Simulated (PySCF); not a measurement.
# CH3F3Si (methyltrifluorosilane) at BHLYP/6-31G(d) (spherical functions)

What is the energy change on altering one bond length of CH3F3Si (methyltrifluorosilane) at BHLYP/6-31G* (spherical functions)? Input form: a Python script.

Program for the calculation: PySCF 2.14.0.

1 further run of the same task is left out (set aside as unsound or not needed).

## (1) The molecule

The species is CH3F3Si (8 atoms), meant as a singlet with charge 0. SMILES: `C[Si](F)(F)F`. The coordinates come from a PBE0-D4/def2-TZVP relaxation.

Bond lengths: C1–Si2 1.828 Å, Si2–F3 1.579 Å, Si2–F4 1.579 Å, Si2–F5 1.579 Å, C1–H6 1.092 Å, C1–H7 1.092 Å, C1–H8 1.092 Å. Some angles: C1–Si2–F3 111.8°, C1–Si2–F4 111.8°, C1–Si2–F5 111.8°, F3–Si2–F4 107.1°, F3–Si2–F5 107.1°, F4–Si2–F5 107.1°, Si2–C1–H6 110.5°, Si2–C1–H7 110.5°, Si2–C1–H8 110.5°, H6–C1–H7 108.4°.

## (2) The energy at BHLYP/6-31G(d) (spherical functions)

The input, input.py:

```python
from pyscf import gto, dft

mol = gto.M(
    atom=[
    ('C', (-0.805300, -0.182700, 0.524000)),
    ('Si', (0.702800, 0.141500, -0.456400)),
    ('F', (1.973400, -0.547200, 0.179200)),
    ('F', (0.569400, -0.403000, -1.932400)),
    ('F', (1.014000, 1.686000, -0.557800)),
    ('H', (-1.002200, -1.255200, 0.579500)),
    ('H', (-0.690300, 0.199900, 1.540100)),
    ('H', (-1.669800, 0.303700, 0.067900)),
],
    charge=0,
    max_memory=1860,
    basis='6-31g*',
    verbose=3,
)

mf = dft.RKS(mol)
mf.xc = 'bhandhlyp'
mf.conv_tol = 1e-10
mf.grids.level = 5
mf.kernel()
if not mf.converged:
    mf = mf.newton().run(mf.mo_coeff, mf.mo_occ)

energy = mf.e_tot
print('E(%s) = %.9f' % ('BHLYP', energy))
```

Started as:

```console
OMP_NUM_THREADS=1 python input.py
```

Output:

```text
converged SCF energy = -628.992691027446
E(BHLYP) = -628.992691027
```

Wall time 17 s (1 thread of Intel Xeon Platinum 8259CL at 2.50GHz (Skylake/Cascade Lake), shared host); peak memory 0.41 GiB.

## (3) The distorted shape

The input, input.py:

```python
from pyscf import gto, dft

system = gto.M(
    atom='''
C   -1.821778   0.368259   0.015521
Si  -0.313678   0.692459  -0.964879
F    1.973400  -0.547200   0.179200
F   -0.447078   0.147959  -2.440879
F   -0.002478   2.236959  -1.066279
H   -2.018678  -0.704241   0.071021
H   -1.706778   0.750859   1.031621
H   -2.686278   0.854659  -0.440579
''',
    max_memory=1860,
    verbose=4,
    spin=0,
    basis='6-31g*',
    charge=0,
)

myscf = dft.RKS(system, xc='bhandhlyp')
myscf.conv_tol = 1e-10
myscf.grids.level = 5
myscf.kernel()
if not myscf.converged:
    myscf = myscf.newton().run(myscf.mo_coeff, myscf.mo_occ)

e_final = myscf.e_tot
print('E = %.10f Eh' % e_final)
```

Started as:

```console
OMP_NUM_THREADS=1 python input.py
```

Output:

```text
PySCF version 2.14.0

[... 82 lines left out ...]
converged SCF energy = -628.771376247773
E = -628.7713762478 Eh
```

Run time: 22 s. Hardware: 1 thread of Intel Xeon Platinum 8259CL at 2.50GHz (Skylake/Cascade Lake), shared host; peak memory 0.41 GiB.

## (4) Summary of results

At BHLYP/6-31G* (spherical functions):

| quantity | value |
| --- | --- |
| first shape: total energy | -628.99269 Eh |
| first shape: dipole moment | 2.41 D |
| first shape: HOMO energy | -11.73 eV |
| first shape: LUMO energy | 2.52 eV |
| first shape: HOMO–LUMO gap | 14.25 eV |
| distorted shape: total energy | -628.77138 Eh |
| distorted shape: dipole moment | 6.60 D |
| distorted shape: HOMO energy | -9.03 eV |
| distorted shape: LUMO energy | -2.73 eV |
| distorted shape: HOMO–LUMO gap | 6.31 eV |
| energy change with the Si2–F3 bond stretched from 1.579 to 2.842 Å | 6.022 eV |

In words: With the Si2–F3 bond stretched from 1.579 to 2.842 Å the energy rises by 6.02 eV (139 kcal/mol). The first shape isn't relaxed at this level, so the change isn't measured from a minimum. A restricted reference can't describe the breaking bond well at this length. Mulliken charges (distorted shape) run from -0.76 on C1 to +1.32 on Si2; they depend strongly on the basis.
